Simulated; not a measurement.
**Te4O: from a guess to a relaxed structure**

The task: take a trial cell of Te4O to zero force and stress.

Computed with an electronic-structure code (DFT PBE, scalar-relativistic, plane waves, PAW, unless a step's input says otherwise).

## Step 1: The starting structure

Symmetry: P-62m, No. 189, hexagonal system. Conventional cell: a = 4.811 Å, b = 4.811 Å, c = 8.065 Å, α = 90.00°, β = 90.00°, γ = 120.00°. Te (site symmetry m2m) has 1 O at 1.63 Å as nearest neighbours. Te (site symmetry -62m) is surrounded by 2 O at 4.03 Å and 6 Te at 4.35 Å. O (site symmetry -62m) has 3 Te at 1.63 Å as nearest neighbours.

As a file:

```cif
data_structure
_symmetry_space_group_name_H-M 'P-62m'
_symmetry_Int_Tables_number 189
_cell_length_a 4.8105
_cell_length_b 4.8105
_cell_length_c 8.0655
_cell_angle_alpha 90.000
_cell_angle_beta 90.000
_cell_angle_gamma 120.000
_cell_volume 161.64
loop_
_atom_site_label
_atom_site_type_symbol
_atom_site_symmetry_multiplicity
_atom_site_Wyckoff_symbol
_atom_site_fract_x
_atom_site_fract_y
_atom_site_fract_z
_atom_site_occupancy
Te1 Te 3 g 0.66044 0.00000 0.50000 1
Te2 Te 1 a 0.00000 0.00000 0.00000 1
O1 O 1 b 0.00000 0.00000 0.50000 1
```

The cell is invented: random cell by space group and Wyckoff sites (P-62m, No. 189). Its size is a rough estimate.

## Step 2: Probe: one point on a coarse mesh

input.yaml reads:

```yaml
crystal:
  lattice:
    - [4.81054014, 0.0, 0.0]
    - [-2.40527007, 4.16604997, 0.0]
    - [0.0, 0.0, 8.06546127]
  atoms:
    - { symbol: Te, position: [0.66043576, 0.0, 0.5] }
    - { symbol: Te, position: [0.0, 0.66043576, 0.5] }
    - { symbol: Te, position: [0.33956424, 0.33956424, 0.5] }
    - { symbol: Te, position: [0.0, 0.0, 0.0] }
    - { symbol: O, position: [0.0, 0.0, 0.5] }
basis:
  ecutwfc: 420
kpoints:
  mp_grid: { grid: [6, 6, 2] }
hamiltonian:
  xc: pbe
scf:
  occupations: { method: gaussian, width: 0.1 }
  lower_state_search: "off"
output:
  forces: true
  stress: true
  eigenvalues: true
```

Command:

```
> dft run input.yaml --threads 1 --pin off --max-ram 2560MiB --backend cpu --events-out ev --progress --plain --runs-dir out
```

Output, cut to the lines that bear on the results:

```text
[...]
SCF converged after 9 iterations
Free energy (F): -28467.577256 eV
[...]
E sigma→0 (E₀):  -28467.566691 eV
Entropy (-TS):   -0.021130 eV (-4.226 meV/atom)
Fermi energy:    6.691194 eV
[...]
--- Forces (eV/Å), atoms counted from 1 ---
  atom   1  Te   -19.17882004     0.00000000     0.00000000
  atom   2  Te     9.58941002   -16.60934537     0.00000000
  atom   3  Te     9.58941002    16.60934537     0.00000000
  atom   4  Te    -0.00000000     0.00000000     0.00000000
  atom   5  O     -0.00000000     0.00000000     0.00000000
[...]
--- Stress (GPa, compression-positive) ---
       78.087241       0.000000       0.000000
        0.000000      78.087241       0.000000
        0.000000       0.000000      -5.204859
  P = ⅓ Tr σ = 50.3232 GPa (503.232 kbar)
--- Band table (eV; the first three rows and the last of 14) ---
[...]
```

Wall time 8.6 s (1 thread of Arm Neoverse V1, shared host); peak memory 0.37 GiB.

From the probe: pressure 50.3 GPa, largest force 19.18 eV/Å, gap on this mesh none (metal). A guess like this is first relaxed loosely on the coarse mesh.

(Continued in part 2 of 4.)
